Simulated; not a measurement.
**C3H3BClF: harmonic frequencies at the relaxed geometry from a Python script**

At which frequencies does C3H3BClF vibrate? The task is harmonic frequencies at the relaxed geometry, for C3H3BClF. SMILES: FB(Cl)C1=CC1.

Computed with the Python package of the program. Level of theory: B3LYP/def2-SVP.

## 1. The structure

Bond lengths: F1–B2 1.382 Å, B2–Cl3 1.817 Å, B2–C4 1.570 Å, C4–C5 1.480 Å, C4–C6 1.364 Å, C5–C6 1.389 Å, C5–H7 1.060 Å, C6–H8 1.148 Å, C6–H9 1.109 Å. Angles (14 of 15 angles, heavy atoms first): F1–B2–Cl3 118.7°, F1–B2–C4 122.5°, Cl3–B2–C4 118.7°, B2–C4–C5 147.6°, B2–C4–C6 153.3°, C5–C4–C6 58.3°, C4–C5–C6 56.7°, C4–C6–C5 65.1°, C4–C5–H7 151.0°, C6–C5–H7 152.1°, C4–C6–H8 111.8°, C4–C6–H9 114.3°, C5–C6–H8 114.5°, C5–C6–H9 114.3°.

Input file c3h3bclf.xyz:

```xyz
9

F    -1.15860    1.66740    1.78370
B    -0.30510    0.61390    1.51570
Cl    0.57350   -0.17210    2.89790
C    -0.01710    0.11290    0.05600
C    -0.37980    0.16690   -1.37810
C     0.51620   -0.75440   -0.85160
H    -0.87970    0.62780   -2.19100
H     1.61920   -0.52120   -1.06720
H     0.11970   -1.78740   -0.78260
```

## 2. The script

run_freq.py

```python
# -*- coding: utf-8 -*-
"""Harmonic frequencies of C3H3BClF at its relaxed geometry."""

import dft as az
import numpy as np

system = az.Crystal.molecule_from_extxyz("c3h3bclf.xyz")

calculation = (
    system.calculation()
    .basis(gaussian="def2-SVP")
    .functional("b3lyp")
)
symbols = [site.symbol for site in system.cartesian_sites]
start = np.array([site.position_ang for site in system.cartesian_sites], dtype=float)
rep = calculation.relax(force_tolerance=0.003, max_steps=100).run(threads=1, pin="off").report
end = np.array(rep["positions_ang"])

print("bond        before    after (A)")
for i, j in [(0, 1), (1, 2), (1, 3), (3, 4), (3, 5), (4, 5), (4, 6), (5, 7), (5, 8)]:
    d0, d1 = (np.linalg.norm(xyz[i] - xyz[j]) for xyz in (start, end))
    print(f"{symbols[i]}{i}-{symbols[j]}{j}".ljust(10), f"{d0:8.4f} {d1:8.4f}")

# frequencies need a stationary point, so they are taken at the relaxed geometry
minimum = az.Crystal.molecule()
for symbol, xyz in zip(symbols, end):
    minimum = minimum.atom(symbol, xyz.tolist())
vibrating = minimum.calculation()
vibrating = vibrating.basis(gaussian="def2-SVP")
vibrating = vibrating.functional("b3lyp")
vibrating = vibrating.phonons(temperatures=(100, 500, 100))
vib = vibrating.run(threads=1, pin="off").report["vibrations"]
sums = vib["harmonic_sums"]
modes = [m["omega_inv_cm"] for m in sums["modes_at_gamma"] if m["rigid_motion"] == "no"]
print("frequencies (1/cm):", " ".join(f"{w:.0f}" for w in modes))
print("imaginary modes:", sum(w < 0 for w in modes), " zero-point energy:", round(sums["zero_point_energy_ev"], 4), "eV")
print("T (K)   F_vib (eV)   S_vib (meV/K)   C_vib (meV/K)")
for row in zip(sums["temperatures_k"], sums["vibrational_free_energy_ev"], vib["entropy_ev_per_k"], vib["heat_capacity_ev_per_k"]):
    print(f"{row[0]:6.1f} {row[1]:11.4f} {1000 * row[2]:13.4f} {1000 * row[3]:15.4f}")
```

## 3. The calls as engine input

The package turns the script's settings into the engine's input (first run):

```yaml
crystal:
  periodic: [false, false, false]
  atoms:
    - { symbol: F, position_ang: [-1.1586, 1.6674, 1.7837] }
    - { symbol: B, position_ang: [-0.3051, 0.6139, 1.5157] }
    - { symbol: Cl, position_ang: [0.5735, -0.1721, 2.8979] }
    - { symbol: C, position_ang: [-0.0171, 0.1129, 0.056] }
    - { symbol: C, position_ang: [-0.3798, 0.1669, -1.3781] }
    - { symbol: C, position_ang: [0.5162, -0.7544, -0.8516] }
    - { symbol: H, position_ang: [-0.8797, 0.6278, -2.191] }
    - { symbol: H, position_ang: [1.6192, -0.5212, -1.0672] }
    - { symbol: H, position_ang: [0.1197, -1.7874, -0.7826] }
basis:
  gaussian:
    orbitals: def2-SVP
hamiltonian:
  xc: b3lyp
relax:
  f_tol: 0.003
  max_steps: 100
```

## 4. The run

Launch:

```console
$ python run_freq.py
```

Standard output:

```text
bond        before    after (A)
F0-B1        1.3821   1.3239
B1-Cl2       1.8166   1.7637
B1-C3        1.5699   1.5313
C3-C4        1.4802   1.3114
C3-C5        1.3639   1.5226
C4-C5        1.3888   1.4911
C4-H6        1.0598   1.0889
C5-H7        1.1478   1.1008
C5-H8        1.1086   1.1008
frequencies (1/cm): 37 122 205 323 418 517 583 797 845 991 1007 1053 1072 1094 1178 1342 1489 1803 3044 3120 3257
imaginary modes: 0  zero-point energy: 1.5062 eV
T (K)   F_vib (eV)   S_vib (meV/K)   C_vib (meV/K)
 100.0      1.4965        0.2144          0.2253
 200.0      1.4641        0.4312          0.4235
 300.0      1.4104        0.6419          0.6301
 400.0      1.3358        0.8501          0.8215
 500.0      1.2406        1.0509          0.9784
```

Wall time 3.7 min (1 thread of Arm Neoverse V2, shared host); peak memory 0.3 GiB.

## 5. Inputs of later runs

The engine's inputs for the other runs:

Run 2, against run 1:

```diff
@@ -4,9 +4,9 @@
-    - { symbol: F, position_ang: [-1.1586, 1.6674, 1.7837] }
-    - { symbol: B, position_ang: [-0.3051, 0.6139, 1.5157] }
-    - { symbol: Cl, position_ang: [0.5735, -0.1721, 2.8979] }
-    - { symbol: C, position_ang: [-0.0171, 0.1129, 0.056] }
-    - { symbol: C, position_ang: [-0.3798, 0.1669, -1.3781] }
-    - { symbol: C, position_ang: [0.5162, -0.7544, -0.8516] }
-    - { symbol: H, position_ang: [-0.8797, 0.6278, -2.191] }
-    - { symbol: H, position_ang: [1.6192, -0.5212, -1.0672] }
-    - { symbol: H, position_ang: [0.1197, -1.7874, -0.7826] }
+    - { symbol: F, position_ang: [-1.1645898789678404, 1.6457511275406715, 1.7275809128001565] }
+    - { symbol: B, position_ang: [-0.32893173133040154, 0.6481529786545651, 1.4842223960446779] }
+    - { symbol: Cl, position_ang: [0.5135965727915123, -0.06666591970094461, 2.858967001161104] }
+    - { symbol: C, position_ang: [-0.11133918036168554, 0.14329664947322646, 0.05496102625846937] }
+    - { symbol: C, position_ang: [-0.38932953229679884, 0.24317697751388967, -1.2227356298492011] }
+    - { symbol: C, position_ang: [0.5871506757492835, -0.8314255724451292, -0.8833160247461518] }
+    - { symbol: H, position_ang: [-0.9409277540138363, 0.7485913552464817, -2.0139339602488167] }
+    - { symbol: H, position_ang: [1.6540883086430975, -0.6921854981021796, -1.1159665476885863] }
+    - { symbol: H, position_ang: [0.26858251978666914, -1.8848920981805815, -0.9069791737316522] }
@@ -18,3 +18,5 @@
-relax:
-  f_tol: 0.003
-  max_steps: 100
+phonons:
+  temperatures:
+    t_min: 100.0
+    t_max: 500.0
+    t_step: 100.0
```

Lines on the test bed's own set-up are left out of the output.

A comment line of the script is reworded here; the code is as run.

## 6. The engine's runs

The 2 runs, in the order started:

```
run  kind of run  energy from run 1 (eV)  SCF cycles in all  CPU time (s)
  1   relaxation                  0.0000                127            70
  2      phonons                  0.0000                341           150
```

## 7. Path of the relaxation of run 1

Relaxation path:

| step | E - E(step 1) (eV) | largest force component (eV/Å) |
| --- | --- | --- |
| 1 | 0.0000 | 6.1338 |
| 2 | -1.4638 | 3.1277 |
| 3 | -1.5053 | 2.4726 |
| 4 | -1.5249 | 1.9607 |
| 5 | -1.6822 | 0.7101 |
| 6 | -1.7119 | 0.8785 |
| 7 | -1.7502 | 0.1657 |
| 8 | -1.7542 | 0.0472 |
| 9 | -1.7544 | 0.0321 |
| 10 | -1.7544 | 0.0565 |
| 11 | -1.7546 | 0.0121 |
| 12 | -1.7547 | 0.0133 |
| 13 | -1.7546 | 0.0664 |
| 14 | -1.7547 | 0.0048 |
| 15 | -1.7547 | 0.0019 |

Step 1 is the start. Steps 10, 13 were tried and not accepted.

Before: Bond lengths: F1–B2 1.382 Å, B2–Cl3 1.817 Å, B2–C4 1.570 Å, C4–C5 1.480 Å, C4–C6 1.364 Å, C5–C6 1.389 Å, C5–H7 1.060 Å, C6–H8 1.148 Å, C6–H9 1.109 Å. Angles (14 of 15 angles, heavy atoms first): F1–B2–Cl3 118.7°, F1–B2–C4 122.5°, Cl3–B2–C4 118.7°, B2–C4–C5 147.6°, B2–C4–C6 153.3°, C5–C4–C6 58.3°, C4–C5–C6 56.7°, C4–C6–C5 65.1°, C4–C5–H7 151.0°, C6–C5–H7 152.1°, C4–C6–H8 111.8°, C4–C6–H9 114.3°, C5–C6–H8 114.5°, C5–C6–H9 114.3°.

After: Bond lengths: F1–B2 1.324 Å, B2–Cl3 1.764 Å, B2–C4 1.531 Å, C4–C5 1.311 Å, C4–C6 1.523 Å, C5–C6 1.491 Å, C5–H7 1.089 Å, C6–H8 1.101 Å, C6–H9 1.101 Å. Angles (14 of 15 angles, heavy atoms first): F1–B2–Cl3 117.6°, F1–B2–C4 120.6°, Cl3–B2–C4 121.7°, B2–C4–C5 148.7°, B2–C4–C6 148.4°, C5–C4–C6 63.0°, C4–C5–C6 65.5°, C4–C6–C5 51.6°, C4–C5–H7 148.3°, C6–C5–H7 146.3°, C4–C6–H8 119.6°, C4–C6–H9 119.5°, C5–C6–H8 119.7°, C5–C6–H9 119.7°.

## 8. Harmonic frequencies

Frequencies (cm⁻¹; negative: imaginary): 37, 122, 205, 323, 418, 517, 583, 797, 845, 991, 1007, 1053, 1072, 1094, 1178, 1342, 1489, 1803, 3044, 3120, 3257.

## 9. Outcome

| quantity | value |
| --- | --- |
| runs compared | 2 |
| moves of the relaxation of run 1 | 12 |
| energy gained in run 1 | 1.755 eV |
| last largest force component of run 1 | 0.0019 eV/Å |
| highest frequency | 3257 cm⁻¹ |
| imaginary modes | 0 |
| zero-point energy | 1.506 eV |

**Reading.** Run 1: After 12 moves the largest shift is 0.223 Å, of atom 7 (H). All frequencies are real, so the geometry is a minimum. The values are harmonic; measured fundamentals also hold anharmonic shifts, mostly downward for stretches. The frequencies are harmonic and unscaled, in a modest basis. The result belongs to the one conformer reached from this start, and soft torsions count as harmonic oscillators. b3lyp holds the VWN-RPA fit, as in Gaussian; the form of ORCA and Turbomole is b3lyp5.
